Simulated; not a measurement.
# Hf2TiO6: a trial structure relaxed, part 2 of 4

Where does this trial cell of Hf2TiO6 go when cell and atoms are let free?

DFT PBE, scalar-relativistic, plane waves, PAW.

## Step 3: A loose first relaxation

Input file input.yaml:

```yaml
crystal:
  lattice:
    - [3.70539311, 0.0, 0.0]
    - [-1.85269656, 3.20896457, 0.0]
    - [0.0, 0.0, 9.07632242]
  atoms:
    - { symbol: Hf, position: [0.33333333, 0.66666667, 0.66666667] }
    - { symbol: Hf, position: [0.66666667, 0.33333333, 0.33333333] }
    - { symbol: Ti, position: [0.0, 0.0, 0.0], spin: 1.0 }
    - { symbol: O, position: [0.33333333, 0.66666667, 0.91666667] }
    - { symbol: O, position: [0.66666667, 0.33333333, 0.58333333] }
    - { symbol: O, position: [0.0, 0.0, 0.25] }
    - { symbol: O, position: [0.0, 0.0, 0.75] }
    - { symbol: O, position: [0.33333333, 0.66666667, 0.41666667] }
    - { symbol: O, position: [0.66666667, 0.33333333, 0.08333333] }
basis:
  ecutwfc: 420
kpoints:
  mp_grid: { grid: [6, 6, 2] }
hamiltonian:
  xc: pbe
scf:
  occupations: { method: gaussian, width: 0.1 }
  lower_state_search: "off"
output:
  forces: true
  stress: true
  eigenvalues: true
  populations: true
magnetization:
  spin_polarized: true
relax:
  adjacent_minimum: "off"
  f_tol: 0.04
  max_steps: 70
  cell: { stress_tol: 0.4 }
```

Launch:

```sh
dft run input.yaml --threads 1 --pin off --max-ram 2560MiB --backend cpu --events-out ev --progress --plain --runs-dir out
```

The program printed:

```text
Warning: RAYON_NUM_THREADS=1 ignored (pool sized by the plan → 1); use --threads N
Engine: dft, aarch64-unknown-linux-gnu
Pseudopotentials: kind: paw
Pseudopotential: Hf, paw, valence charge 26, recommended cutoff 420 eV (normal), Hf.paw
Pseudopotential: Ti, paw, valence charge 12, recommended cutoff 420 eV (normal), Ti.paw
Pseudopotential: O, paw, valence charge 6, recommended cutoff 420 eV (normal), O.paw
Functional definition: PBE
  parameter kappa = 0.804
  parameter beta = 0.06672455060314922
  exchange = pbe_x(kappa = kappa, mu = beta*pi^2/3)
  correlation = pbe_c(beta = beta)
Crystal: 9 atoms, lattice volume = 107.922 Å³
Basis set: ecut = 420 eV, 2119 PW (Γ), exchange–correlation on 50×50×128 points (8 copies of the dense FFT grid, shifted against one another)
Bands: 61, of which v1, the nominal top of the filled ones, is band 50 counted from 1 (49 counted from 0)
Symmetry: 12 space group operations
Space group: P-3m1 (ITA 164), of the structure as read, at distance tolerance 4.8e-5 Å
Magnetic group: BNS 164.85 (UNI 1315), of the structure as read, at distance tolerance 4.8e-5 Å
k-points: 14 of 72
Non-local potential: Hf, projectors of the file, l = 0: 3, l = 1: 2, l = 2: 2, l = 3: 3
Non-local potential: Ti, projectors of the file, l = 0: 3, l = 1: 2, l = 2: 3, l = 3: 1
Non-local potential: O, projectors of the file, l = 0: 2, l = 1: 2, l = 2: 1
PAW form: soft (Blöchl's): semilocal exchange-correlation on the pseudo side does not see the compensation charge
PAW one-centre angular grid: Hf, 590 points (default); XC on 64 Gauss nodes
PAW one-centre angular grid: Ti, 590 points (default); XC on 64 Gauss nodes
PAW one-centre angular grid: O, 110 points (default); XC on 64 Gauss nodes
Initial density: superposition of atomic densities (chi_scale 0.1, normalization cell, long waves 36 % of neutral atoms (reshape's long-wave potential 1.36 eV rms, cloud 2.41 Å wide))
Starting moments: Σ|m| = 1 μB on 1 of 9 sites
Initial wavefunctions: pseudopotential atomic-orbital guess
Functional: x = pbe(κ = 0.804, μ = 0.2195149727645171), c = pbe(β = 0.06672455060314922)
SCF iter   1: F=—  HF=-37364.043143 eV  |F-HF|=—  |Δ(HF+E_count)|=         —  Δρ=6.86e-2 (↑6.86e-2 ↓4.96e-2)  dr2=3.60e1  dr2_m=6.03e-1  M=0.000 μB ∫|m|=0.212 μB  β_m=0.30  ethr=3.10e-3  ⟨swp⟩=4.5  Hψ=5358  notcnv=0
preconditioner: auto → Resta (q_TF=auto, 2.694 Å⁻¹)  ε∞=5.4  [insulator: Δε(μ)=0.601 eV  Ē_g=15.374 eV  σ=0.100 eV  W_gap=1.00  n_scr=36 (ndim 8)  ℏωp=32.4 eV  f_vac=0.005  D(μ)=0.00/eV (n_scr^D=0)  ε∞_Penn≈5.4]
spin=Collinear: Resta preconditioning applied to the charge; magnetization (m = ρ↑ − ρ↓) channel mixes plain (no charge-response kernel on spin).
SCF iter   2: F=—  HF=-37360.098601 eV  |F-HF|=—  |Δ(HF+E_count)|=    3.94e0  Δρ=3.61e-2 (↑3.61e-2 ↓2.70e-2)  dr2=5.28e0  dr2_m=2.91e-1  M=0.000 μB ∫|m|=0.227 μB  β_m=0.30  ethr=3.10e-3  ⟨swp⟩=3.0  Hψ=3649  notcnv=0  defer=71
SCF iter   3: F=—  HF=-37359.363641 eV  |F-HF|=—  |Δ(HF+E_count)|=   7.35e-1  Δρ=2.38e-2 (↑1.79e-2 ↓2.38e-2)  dr2=1.33e0  dr2_m=1.27e-1  M=0.000 μB ∫|m|=0.270 μB  β_m=0.30  ethr=3.10e-3  ⟨swp⟩=2.3  Hψ=2258  notcnv=0  defer=60
SCF iter   4: F=—  HF=-37359.199494 eV  |F-HF|=—  |Δ(HF+E_count)|=   1.64e-1  Δρ=1.46e-2 (↑1.22e-2 ↓1.46e-2)  dr2=4.46e-1  dr2_m=7.63e-2  M=0.000 μB ∫|m|=0.206 μB  β_m=0.30  ethr=1.33e-3  ⟨swp⟩=2.1  Hψ=2085  notcnv=0  defer=60
SCF iter   5: F=—  HF=-37359.222331 eV  |F-HF|=—  |Δ(HF+E_count)|=   2.28e-2  Δρ=8.32e-3 (↑8.29e-3 ↓8.32e-3)  dr2=1.37e-1  dr2_m=4.35e-2  M=0.000 μB ∫|m|=0.171 μB  β_m=0.30  ethr=4.46e-4  ⟨swp⟩=2.0  Hψ=3612  notcnv=0  defer=84
SCF iter   6: F=—  HF=-37359.228168 eV  |F-HF|=—  |Δ(HF+E_count)|=   5.84e-3  Δρ=6.93e-3 (↑6.93e-3 ↓4.30e-3)  dr2=3.15e-2  dr2_m=2.60e-2  M=0.000 μB ∫|m|=0.136 μB  β_m=0.30  ethr=1.37e-4  ⟨swp⟩=2.1  Hψ=2672  notcnv=0  defer=84
SCF iter   7: F=—  HF=-37359.233143 eV  |F-HF|=—  |Δ(HF+E_count)|=   4.98e-3  Δρ=4.59e-3 (↑3.86e-3 ↓4.59e-3)  dr2=1.31e-2  dr2_m=1.47e-2  M=0.000 μB ∫|m|=0.116 μB  β_m=0.30  ethr=3.15e-5  ⟨swp⟩=2.0  Hψ=3206  notcnv=0  defer=76
Mixer restart at iter 7: flushing history
spin-set hold released at iteration 7 (site moments contracting): the magnetisation degrees of freedom join the quasi-Newton model from the next iteration; the mixer history was flushed
SCF iter   8: F=—  HF=-37359.235151 eV  |F-HF|=—  |Δ(HF+E_count)|=   2.01e-3  Δρ=3.41e-3 (↑3.41e-3 ↓2.75e-3)  dr2=4.31e-3  dr2_m=8.88e-3  M=0.000 μB ∫|m|=0.095 μB  β_m=0.57  ethr=1.31e-5  ⟨swp⟩=2.0  Hψ=2031  notcnv=0  defer=76
SCF iter   9: F=—  HF=-37359.240779 eV  |F-HF|=—  |Δ(HF+E_count)|=   5.63e-3  Δρ=2.68e-3 (↑7.31e-4 ↓2.68e-3)  dr2=9.53e-3  dr2_m=1.99e-3  M=0.000 μB ∫|m|=0.058 μB  β_m=0.60  ethr=4.31e-6  ⟨swp⟩=2.0  Hψ=3009  notcnv=0  defer=76
SCF iter  10: F=—  HF=-37359.241575 eV  |F-HF|=—  |Δ(HF+E_count)|=   7.96e-4  Δρ=5.41e-4 (↑5.41e-4 ↓4.42e-4)  dr2=2.93e-4  dr2_m=1.93e-4  M=0.000 μB ∫|m|=0.024 μB  β_m=0.69  ethr=4.31e-6  ⟨swp⟩=2.0  Hψ=2942  notcnv=0  defer=76
SCF iter  11: F=—  HF=-37359.241938 eV  |F-HF|=—  |Δ(HF+E_count)|=   3.63e-4  Δρ=2.30e-4 (↑2.30e-4 ↓2.15e-4)  dr2=1.02e-4  dr2_m=3.14e-5  M=0.000 μB ∫|m|=0.009 μB  β_m=0.80  ethr=2.93e-7  ⟨swp⟩=2.0  Hψ=2804  notcnv=0  defer=76
SCF iter  12: F=—  HF=-37359.242014 eV  |F-HF|=—  |Δ(HF+E_count)|=   7.55e-5  Δρ=1.34e-4 (↑1.34e-4 ↓1.23e-4)  dr2=5.50e-5  dr2_m=2.63e-6  M=0.000 μB ∫|m|=0.003 μB  β_m=0.73  ethr=1.02e-7  ⟨swp⟩=2.0  Hψ=3045  notcnv=0  defer=76
SCF iter  13: F=—  HF=-37359.242030 eV  |F-HF|=—  |Δ(HF+E_count)|=   1.61e-5  Δρ=2.69e-5 (↑2.57e-5 ↓2.69e-5)  dr2=2.44e-6  dr2_m=4.78e-8  M=0.000 μB ∫|m|=0.000 μB  β_m=0.86  ethr=5.50e-8  ⟨swp⟩=2.0  Hψ=2788  notcnv=0  defer=76
SCF iter  14: F=—  HF=-37359.242032 eV  |F-HF|=—  |Δ(HF+E_count)|=   2.50e-6  Δρ=1.65e-5 (↑1.60e-5 ↓1.65e-5)  dr2=8.95e-7  dr2_m=1.15e-8  M=0.000 μB ∫|m|=0.000 μB  β_m=0.69  ethr=2.44e-9  ⟨swp⟩=2.0  Hψ=2696  notcnv=0  defer=76
iter 15 did not close the SCF: its close was put off for a magnetic moment that had not settled (scf_convergence_deferred on its scf_iter line)
SCF iter  15: F=-37359.242032 eV  HF=-37359.242032 eV  |F-HF|=1.76e-7  |Δ(HF+E_count)|=   2.60e-7  Δρ=5.34e-6 (↑5.34e-6 ↓4.50e-6)  dr2=6.99e-8  dr2_m=1.17e-8  M=0.000 μB ∫|m|=0.000 μB  β_m=0.85  ethr=1.00e-10  ⟨swp⟩=9.5  Hψ=7674  notcnv=0
iter 16 did not close the SCF: its close was put off for a magnetic moment that had not settled (scf_convergence_deferred on its scf_iter line)
SCF iter  16: F=-37359.242032 eV  HF=-37359.242032 eV  |F-HF|=2.03e-8  |Δ(HF+E_count)|=   1.78e-7  Δρ=3.48e-6 (↑3.48e-6 ↓2.15e-6)  dr2=2.10e-8  dr2_m=4.05e-9  M=0.000 μB ∫|m|=0.000 μB  β_m=0.92  ethr=6.99e-11  ⟨swp⟩=2.2  Hψ=5321  notcnv=0
iter 17 did not close the SCF: its close was put off for a magnetic moment that had not settled (scf_convergence_deferred on its scf_iter line)
SCF iter  17: F=-37359.242032 eV  HF=-37359.242032 eV  |F-HF|=2.21e-8  |Δ(HF+E_count)|=   3.96e-8  Δρ=2.43e-6 (↑1.69e-6 ↓2.43e-6)  dr2=1.75e-8  dr2_m=1.92e-10  M=0.000 μB ∫|m|=0.000 μB  β_m=0.74  ethr=2.10e-11  ⟨swp⟩=2.1  Hψ=5314  notcnv=0
iter 18 did not close the SCF: its close was put off for a magnetic moment that had not settled (scf_convergence_deferred on its scf_iter line)
SCF iter  18: F=-37359.242032 eV  HF=-37359.242032 eV  |F-HF|=5.68e-10  |Δ(HF+E_count)|=   4.75e-9  Δρ=6.95e-7 (↑6.95e-7 ↓4.79e-7)  dr2=1.32e-9  dr2_m=1.03e-10  M=0.000 μB ∫|m|=0.000 μB  β_m=0.80  ethr=1.75e-11  ⟨swp⟩=2.2  Hψ=4796  notcnv=0
SCF iter  19: F=-37359.242032 eV  HF=-37359.242032 eV  |F-HF|=9.75e-10  |Δ(HF+E_count)|=  4.95e-10  Δρ=6.87e-7 (↑2.89e-7 ↓6.87e-7)  dr2=1.12e-9  dr2_m=6.87e-11  M=0.000 μB ∫|m|=0.000 μB  ethr=1.32e-12  ⟨swp⟩=1.0  Hψ=4791  notcnv=0
WARN: the starting moments were not kept: the SCF closed with an absolute magnetisation of 1.4e-5 μB, where they sum to 1 μB in size (1 site). That is at most 0.1 of that sum. Measured as dr2_m measures the in/out step, that magnetisation stands 4.5e-11 eV from none, at or under the dr2_threshold of 1.0e-7 eV: it is no larger than a step whose dr2_m would equal this threshold. The system may hold no moment; this SCF shows only that its start led to no more than that. To try another start: raise the starting moments (crystal.atoms[].spin, magnetization.per_species, magnetization.initial_magnetization, or on a non-collinear deck that types none of these the spinor_matrix: blocks that start its atoms; where the total moment is fixed, keep their sum and leave initial_magnetization as it is; typed ones take the place of any that the run laid by itself, positive ones on a crystal's lanthanoids without a Hubbard term where scf.initial_density.shell_occupations: [] is typed) or, if the notice of its spin-set hold's release reads "site moments contracting" or "site moments show no strong build", lengthen the hold (scf.mixing.spin_hold: { on: { confirm: 4 } }). Each may lead to a state that holds a moment. A second SCF, from the converged charge density, with the starting moments and any scf.initial_density.shell_occupations laid on it anew, would have followed, and was not run: the deck does not ask for one (magnetization.retry_lost_moments is false, the default). To let it run, set magnetization.retry_lost_moments: true and run the deck again, where that key's refused combinations let it; where memory then withholds it, that run's warning says so.
SCF 1 converged in 19 iterations: F = -37359.242032 eV  dr2 = 1.12e-9
relax step   1: F+E_penalty+E_count = -37359.24203227 eV  Δ(F+E_penalty+E_count) = +0.000e0 eV  max|allowed force component| = 5.332e-1 eV/Å  Δτ_max = 0.0000 Å  P = -23.351 GPa  Ω = 107.922 Å³  (19 SCF iters, accepted)
[... from here on, the SCF cycles and remarks between the steps are left out ...]
relax step   2: F+E_penalty+E_count = -37360.45599195 eV  Δ(F+E_penalty+E_count) = -1.214e0 eV  max|allowed force component| = 6.809e-1 eV/Å  Δτ_max = 0.0662 Å  P = +4.911 GPa  Ω = 93.141 Å³  energy of the carried Pulay correction = +7.188e-2 eV  (12 SCF iters, dr2 threshold 9.00e-7 eV, accepted)
relax step   3: F+E_penalty+E_count = -37360.52107173 eV  Δ(F+E_penalty+E_count) = -6.508e-2 eV  max|allowed force component| = 3.360e-1 eV/Å  Δτ_max = 0.0466 Å  P = -0.257 GPa  Ω = 94.883 Å³  energy of the carried Pulay correction = +6.286e-2 eV  (8 SCF iters, dr2 threshold 9.00e-7 eV, accepted)
relax step   4: F+E_penalty+E_count = -37360.53084289 eV  Δ(F+E_penalty+E_count) = -9.771e-3 eV  max|allowed force component| = 1.548e-1 eV/Å  Δτ_max = 0.0136 Å  P = -0.110 GPa  Ω = 94.830 Å³  energy of the carried Pulay correction = +6.313e-2 eV  (6 SCF iters, dr2 threshold 9.00e-7 eV, accepted)
relax step   5: F+E_penalty+E_count = -37360.53423728 eV  Δ(F+E_penalty+E_count) = -3.394e-3 eV  max|allowed force component| = 2.449e-2 eV/Å  Δτ_max = 0.0123 Å  P = +0.058 GPa  Ω = 94.817 Å³  energy of the carried Pulay correction = +6.320e-2 eV  (6 SCF iters, dr2 threshold 9.00e-7 eV, accepted)
relax step   6: F+E_penalty+E_count = -37360.50088338 eV  Δ(F+E_penalty+E_count) = +3.335e-2 eV  max|allowed force component| = 2.488e-2 eV/Å  Δτ_max = 0.0000 Å  P = -0.581 GPa  Ω = 94.817 Å³  stress off target by 6.42e-1 GPa  SCF on the basis re-selected at this cell (its energy is not comparable with the rows above)  (7 SCF iters)
relax step   7: F+E_penalty+E_count = -37360.50272704 eV  Δ(F+E_penalty+E_count) = -1.844e-3 eV  max|allowed force component| = 2.703e-2 eV/Å  Δτ_max = 0.0020 Å  P = +0.129 GPa  Ω = 94.546 Å³  energy of the carried Pulay correction = +1.470e-3 eV  (6 SCF iters, dr2 threshold 9.00e-7 eV, accepted)
relax step   8: F+E_penalty+E_count = -37360.50127015 eV  Δ(F+E_penalty+E_count) = +1.457e-3 eV  max|allowed force component| = 2.692e-2 eV/Å  Δτ_max = 0.0000 Å  P = +0.110 GPa  Ω = 94.546 Å³  stress off target by 1.18e-1 GPa  SCF on the basis re-selected at this cell (its energy is not comparable with the rows above)  (5 SCF iters)
basis re-selected at this cell: Δ(F+E_penalty+E_count) = +1.457e-3 eV, ΔP = -0.019 GPa vs the last step (what re-selecting the basis moved, of the pressure what is left beyond the Pulay correction that the steps carried, after the strain that the cell walked since its last selection, with what the two solves' SCF thresholds leave and, on support functions, any second-order correction that the steps lacked; it is no measure of the basis error at this ecutwfc). This SCF's stress stands 1.18e-1 GPa from its target on what of the cell is left free (relax.cell.stress_tol is 4.00e-1 GPa) and its largest allowed force component is 2.69e-2 eV/Å (relax.f_tol is 4.00e-2 eV/Å): within both
SCF converged after 5 iterations
Magnetization: 0.0000 μB (50.0000 up, 50.0000 down)
Absolute magnetization: 0.0000 μB (∫|ρ↑−ρ↓|, with the PAW one-centre terms)
Spin contamination: 0.0000 ħ² per cell (⟨S²⟩ above its minimum at these occupations)
Per-site moments (μB) at R_I (Å): [(9.214756983567434e-9, 0.8930103385719897), (9.214756785167909e-9, 0.89301033857199), (1.8678582391232787e-7, 0.8417481923063812), (-1.510732542870424e-7, 0.8870020947915188), (-6.695275680982028e-9, 0.9042212303663002), (-3.367009044509491e-8, 0.8417481923063823), (-3.367009052562996e-8, 0.8417481923063812), (-6.69527591666043e-9, 0.9042212303663), (-1.5107325434578393e-7, 0.887002094791519)]
Free energy (F): -37360.501270 eV
Harris-Foulkes:  -37360.501270 eV  (|F-HF|=2.81e-9)
Internal energy: -37360.501270 eV  (E = F + TS)
E sigma→0 (E₀):  -37360.501270 eV
Fermi energy:    15.519727 eV
--- Per-component energies (eV) ---
  E_band       = -95.677211
  E_kinetic    = 2164.689862
  E_local      = -13673.277926  (includes V_loc(G=0)·N_el)
  E_nonlocal   = -2195.971751
  E_hartree    = 6178.542660
  E_xc         = -1141.994892
  E_vxc        = -1221.894521  (∫ρ·V_xc dr)
  E_paw        = -15845.561225  (= ΣΔE_a)
  E_vpaw       = 2473.680545  (= ΣTr[D̂ρ^β])
  E_aug_tail   = 0.014826  (compensation charges beyond the density's cutoff)
  E_ewald      = -12846.942824
  E_smearing   = -0.000000  (= −TS)
  E_closure    = -0.000000  (closes the sum)
  Σ components = -37360.501270   (vs F -37360.501270, Δ=0.00e0)
--- Forces (eV/Å), atoms counted from 1 ---
  atom   1  Hf     0.00000000     0.00000000     0.00947894
  atom   2  Hf    -0.00000000    -0.00000000    -0.00947894
  atom   3  Ti     0.00000000     0.00000000     0.00000000
  atom   4  O      0.00000000     0.00000000    -0.00213038
  atom   5  O     -0.00000000    -0.00000000     0.00354653
  atom   6  O     -0.00000000    -0.00000000     0.02691958
  atom   7  O      0.00000000     0.00000000    -0.02691958
  atom   8  O      0.00000000     0.00000000    -0.00354653
  atom   9  O     -0.00000000    -0.00000000     0.00213038
  max |Σ_I F_I| component: 1.71e-17 eV/Å
--- Stress (GPa, compression-positive) ---
        0.106154      -0.000000      -0.000000
       -0.000000       0.106154      -0.000000
       -0.000000      -0.000000       0.117527
  P = ⅓ Tr σ = 0.1099 GPa (1.099 kbar)
--- Band table (eV; the first three rows and the last of 28) ---
  k-point 0 ↑: bands = ["-46.7193", "-46.7140", "-42.8595", "-19.1313", "-18.9449", "-18.9449", "-15.5619", "-15.3694", "-15.3030", "-15.3030", "-15.2833", "-15.2833", "-4.4291", "-3.6071", "-3.1954", "-2.2524", "-1.9963", "-1.1808", "3.3922", "3.3922", "3.3965", "3.3965", "3.3999", "3.4136", "3.4362", "3.4362", "3.4464", "3.4464", "3.4497", "3.4501", "3.4955", "3.6024", "9.0142", "9.0142", "9.0718", "9.6314", "9.6314", "10.1028", "10.1028", "10.8835", "11.1172", "11.9257", "12.0881", "12.5313", "12.5313", "12.7839", "12.7839", "13.8162", "13.9275", "13.9275", "16.4410", "16.4410", "18.3621", "18.3621", "18.5478", "18.9885", "18.9885", "19.6827", "19.6827", "20.5725", "21.2404"]
[... 3 lines left out ...]
--- Relaxed structure (6 steps of the walk, 6 accepted, 2 SCFs on fresh bases) ---
  F+E_penalty+E_count = -37360.50127015 eV   max|allowed force component| = 2.692e-2 eV/Å   (the final SCF, on the basis selected at the relaxed cell)
  cell:  # Å, volume = 94.5458 Å³
    - [3.5647151033921123, 2.777153576026756e-9, -1.2532998281180118e-17]
    - [-1.7823575541011418, 3.0871338354030646, 2.5065996579272058e-17]
    - [-3.069945076386104e-17, 5.317300843963256e-17, 8.59136355205106]
  atoms:
    - { symbol: Hf, position: [0.33333333333333337, 0.6666666666666666, 0.675506081838965] }
    - { symbol: Hf, position: [0.6666666666666667, 0.3333333333333333, 0.3244939181610353] }
    - { symbol: Ti, position: [2.5571868179235508e-33, -3.9757211949305974e-33, -6.901781282032882e-20] }
    - { symbol: O, position: [0.33333333333333337, 0.6666666666666666, 0.9274886146391835] }
    - { symbol: O, position: [0.6666666666666667, 0.3333333333333333, 0.5876785331294795] }
    - { symbol: O, position: [1.0178301290566513e-27, 2.263008073241146e-18, 0.2375177893422214] }
    - { symbol: O, position: [-1.0178527905298451e-27, -2.2630080732411623e-18, 0.762482210657779] }
    - { symbol: O, position: [0.33333333333333337, 0.6666666666666666, 0.4123214668705207] }
    - { symbol: O, position: [0.6666666666666667, 0.3333333333333333, 0.07251138536081671] }
--- Löwdin populations: 9 sites ---
  site symbol       q [e]    m [muB]
     0     Hf     24.5442     0.0000
     1     Hf     24.5442     0.0000
     2     Ti     10.5717     0.0000
     3      O      6.6693    -0.0000
     4      O      6.6944    -0.0000
     5      O      6.6676    -0.0000
     6      O      6.6676    -0.0000
     7      O      6.6944    -0.0000
     8      O      6.6693    -0.0000
  spilling = 0.002775 (of n_electrons = 100.000000)
```

Run time: 3.8 min. Hardware: 1 thread of Arm Neoverse N1, shared host; peak memory 0.51 GiB.

Relaxation path:

```
step  energy from step 1 (eV/cell)  largest force component (eV/Å)  pressure (GPa)  volume (Å³)
   1                        0.0000                          0.5332          -23.35       107.92
   2                       -1.2140                          0.6809            4.91        93.14
   3                       -1.2790                          0.3360           -0.26        94.88
   4                       -1.2888                          0.1548           -0.11        94.83
   5                       -1.2922                          0.0245            0.06        94.82
   6                       -1.2589                          0.0249           -0.58        94.82
   7                       -1.2607                          0.0270            0.13        94.55
   8                       -1.2592                          0.0269            0.11        94.55
```

Step 1 is the start. Steps 6, 8 each repeat the geometry before them on a plane-wave basis chosen anew, so the energy can jump there without any move.

|  | before | after | change |
| --- | --- | --- | --- |
| a (Å) | 3.705 | 3.565 | -3.8 % |
| b (Å) | 3.705 | 3.565 | -3.8 % |
| c (Å) | 9.076 | 8.591 | -5.3 % |
| volume (Å³/atom) | 11.99 | 10.51 | -12.4 % |
| shortest distance (Å) | 2.269 | 2.041 | -10.1 % |
| space group (0.01 Å) | P-3m1 | P-3m1 | same |

Forces and stress were held to the start's 12 operations: a distortion of lower symmetry was not tested.

By site:

```csv
atom,Löwdin electrons
Hf1,24.54
Hf2,24.54
Ti3,10.57
O4,6.67
O5,6.69
O6,6.67
O7,6.67
O8,6.69
O9,6.67
```

The Löwdin counts miss 0.28 of the 100 electrons, which the atomic orbitals do not span, so they are no charges.

[end of part 2 of 4]
